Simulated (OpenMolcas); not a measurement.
**F3Sc (SMILES [F][Sc]([F])[F]): CCSD(T)/6-31G(d,p) (spherical functions)**

Aim: the energy change on altering one bond length of F3Sc at CCSD(T)/6-31G** (spherical functions), from 2 runs. 

Program for the calculation: OpenMolcas 26.06.

### Step 1. The system as given

The species is F3Sc (4 atoms), typed as a singlet with charge 0. As SMILES, `[F][Sc]([F])[F]`. The shape is that of a PBE0-D4/def2-TZVP optimisation.

Bond lengths: F1–Sc2 1.838 Å, Sc2–F3 1.838 Å, Sc2–F4 1.838 Å. Angles: F1–Sc2–F3 120.0°, F1–Sc2–F4 120.0°, F3–Sc2–F4 120.0°.

### Step 2. The energy at CCSD(T)/6-31G(d,p) (spherical functions)

job.inp reads:

```
>>> EXPORT MOLCAS_PRINT=2
&GATEWAY
BASLIB
$CurrDir
COORD
4
angstrom
F        0.863200       0.327000       1.588200
Sc       0.014000      -0.014900      -0.005100
F       -0.169100      -1.745500      -0.595100
F       -0.652500       1.373000      -1.008300
BASIS
6-31Gss
GROUP
NoSym
&SEWARD
&SCF
PRORBITALS
1 1
&RASSCF
FILEORB
$Project.ScfOrb
SPIN
1
NACTEL
0 0 0
INACTIVE
24
RAS2
0
OUTORBITALS
Canonical
ORBLISTING
Nothing
&MOTRA
JOBIPH
FROZEN
8
&CCSDT
CCT
TRIPLES
2
ITERATIONS
50
EXTRAPOLATION
5 4
```

The basis set 6-31G** is read from a file made from the Basis Set Exchange's data (not shown).

Started as:

```sh
export MOLCAS_MEM=1860
pymolcas job.inp > job.log
```

Output:

```text
--- Start Module: gateway ---

                                              &GATEWAY

                       available to each process: 1.9 GB of memory, 1 thread

 Basis Set     1 Label: F.6-31GSS
 Basis set is read from library:.
 basistype.tbl is not found

 Basis Set     2 Label: SC.6-31GSS
 Basis set is read from library:.
 basistype.tbl is not found

 Basis Set     3 Label: F.6-31GSS
 Basis set is read from library:.
 basistype.tbl is not found

++    Symmetry information:
      ---------------------

                    Character Table for C1

                             E
                    a        1  x, y, xy, Rz, z, xz, Ry, yz, Rx, I
--

++    Basis set information:
      ----------------------

      Basis set label: F.6-31GSS.........

      Electronic valence basis set:
      ------------------
      Associated Effective Charge   9.000000 au
      Associated Actual Charge      9.000000 au
      Nuclear Model: Point charge

      Shell  nPrim  nBasis  Cartesian Spherical Contaminant
         s      10       3        X
         p       4       2        X
         d       1       1                 X

      Basis set label: SC.6-31GSS.........

[... 153 lines left out ...]
++ Convergence information
[... 22 lines left out ...]
 *                                             SCF/KS-DFT Program, Final results                                             *
[... 99 lines left out ...]
      Nuclear repulsion energy =  203.68322802
[... 81 lines left out ...]
      Natural orbitals and occupation numbers for root  1
[... 9 lines left out ...]
      RASSCF energy for state  1                  -1058.28928657
[... 13 lines left out ...]
      Von Neumann Entropy (Root   1) = -0.00000
[... 42 lines left out ...]
      Spin density orbitals for root   1 are written to the SPDORB.1 file
[... 92 lines left out ...]
      SCF energy:  -1058.28928657
[... 52 lines left out ...]
      Convergence after                    14  Iterations
[... 3 lines left out ...]
      Reference energy    :     -1058.2892865677345
[... 51 lines left out ...]
      Happy Landing!

  **********************************
   Triples Contribution Calculation
  **********************************

 NORB  68
 NOA   16
 NOB   16
 NVA   52
 NVB   52

 NUMBER OF IRREPS             :  1
 MULTIPLICITY                 :  1
 OVERALL SYMMETRY STATE       :  1
 METHOD                       : CCSD+T(CCSD)+<T3(1)WT1> = CCSD(T)
 TYPE OF DENOMINATOR          : DIAGONAL
 SPIN ADAPTATION             : NONE
 CCSD RESULTS LOAD FROM FILE : RSTART
 PREFERENCE MATRIX MULT.     : NORMAL
 DENOMINATOR SHIFT FOR OCC.  :  0.00000E+00
 DENOMINATOR SHIFT FOR VIRT. :  0.00000E+00
 LEVEL OF OUTPUT PRINTING    : MINIMAL
 INPUT/OUTPUT HANDLING       : Standard SQ
 MATRIX HANDLING             : ESSL
 IJ CYCLE SEGMENTED          : NO

  Work space requirements :              3307580
  Allocation of work space : Done
       CCSD     =     -1059.0664391138805
       T3 corr. =        -0.0172201818728
       CCSD + T3=     -1059.0836592957533
  T3 energy decomposition into spin parts
  Eaaa =  -5.6495300865550240E-004
  Eaab =  -8.0451379277406490E-003
  Eabb =  -8.0451379277406490E-003
  Ebbb =  -5.6495300865550219E-004

      Happy Landing!

--- Stop Module: ccsdt /rc=_RC_ALL_IS_WELL_ ---
--- Module ccsdt spent 56 seconds ---

.##################.
.# Happy landing! #.
.##################.

    Timing: Wall=64.85 User=59.70 System=4.79
```

Run time: 65 s. Hardware: 1 thread of Intel Xeon Platinum 8375C at 2.90GHz (Ice Lake), shared host; peak memory 0.43 GiB.

### Step 3. The distorted shape at the same level

job.inp reads:

```
&GATEWAY
 BASLIB=$CurrDir
 COORD
 4
 angstrom
 F        0.778277       0.292809       1.428863
 Sc       0.014000      -0.014900      -0.005100
 F       -0.169100      -1.745500      -0.595100
 F       -0.652500       1.373000      -1.008300
 BASIS=6-31Gss
 GROUP=NoSym

&SEWARD

&SCF
 PRORBITALS=1 1

&RASSCF
 FILEORB=$Project.ScfOrb
 SPIN=1
 NACTEL=0 0 0
 INACTIVE=24
 RAS2=0
 OUTORBITALS=Canonical
 ORBLISTING=Nothing

&MOTRA
 JOBIPH
 FROZEN=8

&CCSDT
 CCT
 TRIPLES=2
 ITERATIONS=50
 EXTRAPOLATION=5 4
```

The basis set 6-31G** is read from a file made from the Basis Set Exchange's data (not shown).

Started as:

```sh
export MOLCAS_MEM=1860
pymolcas job.inp > job.log
```

Output (excerpt; [...] marks lines left out):

```text
--- Start Module: gateway ---
[...]
      Natural orbitals and occupation numbers for root  1
[... 9 lines left out ...]
      RASSCF energy for state  1                  -1058.26777186
[... 13 lines left out ...]
      Von Neumann Entropy (Root   1) = -0.00000
[...]
      Convergence after                    14  Iterations
[...]
 METHOD                       : CCSD+T(CCSD)+<T3(1)WT1> = CCSD(T)
[...]
       CCSD     =     -1059.0459723867448
[...]
--- Stop Module: ccsdt /rc=_RC_ALL_IS_WELL_ ---
[...]
```

Run time: 64 s. Hardware: 1 thread of Intel Xeon Platinum 8375C at 2.90GHz (Ice Lake), shared host; peak memory 0.43 GiB.

### Step 4. What came out

Level: CCSD(T)/6-31G** (spherical functions), 8 core orbitals frozen.

```
                                                          quantity           value
                                         first shape: total energy  -1059.08366 Eh
                   first shape: dipole moment (mean-field density)          0.00 D
                  first shape: HOMO energy (Hartree–Fock orbitals)       -15.96 eV
                  first shape: LUMO energy (Hartree–Fock orbitals)         0.59 eV
                first shape: HOMO–LUMO gap (Hartree–Fock orbitals)        16.55 eV
          first shape: correlation energy (8 core orbitals frozen)      -794.4 mEh
                                       first shape: (T) correction      -17.22 mEh
                                     distorted shape: total energy  -1059.06326 Eh
               distorted shape: dipole moment (mean-field density)          1.23 D
              distorted shape: HOMO energy (Hartree–Fock orbitals)       -15.59 eV
              distorted shape: LUMO energy (Hartree–Fock orbitals)         0.79 eV
            distorted shape: HOMO–LUMO gap (Hartree–Fock orbitals)        16.38 eV
      distorted shape: correlation energy (8 core orbitals frozen)      -795.5 mEh
                                   distorted shape: (T) correction      -17.29 mEh
energy change with the F1–Sc2 bond shortened from 1.838 to 1.654 Å        0.555 eV
```

What this shows: With the F1–Sc2 bond shortened from 1.838 to 1.654 Å the energy rises by 0.55 eV (53.5 kJ/mol). The first shape isn't relaxed at this level, so the change isn't measured from a minimum. The triples (first shape) make up 2.2 % of the correlation energy. The triples (distorted shape) make up 2.2 % of the correlation energy.
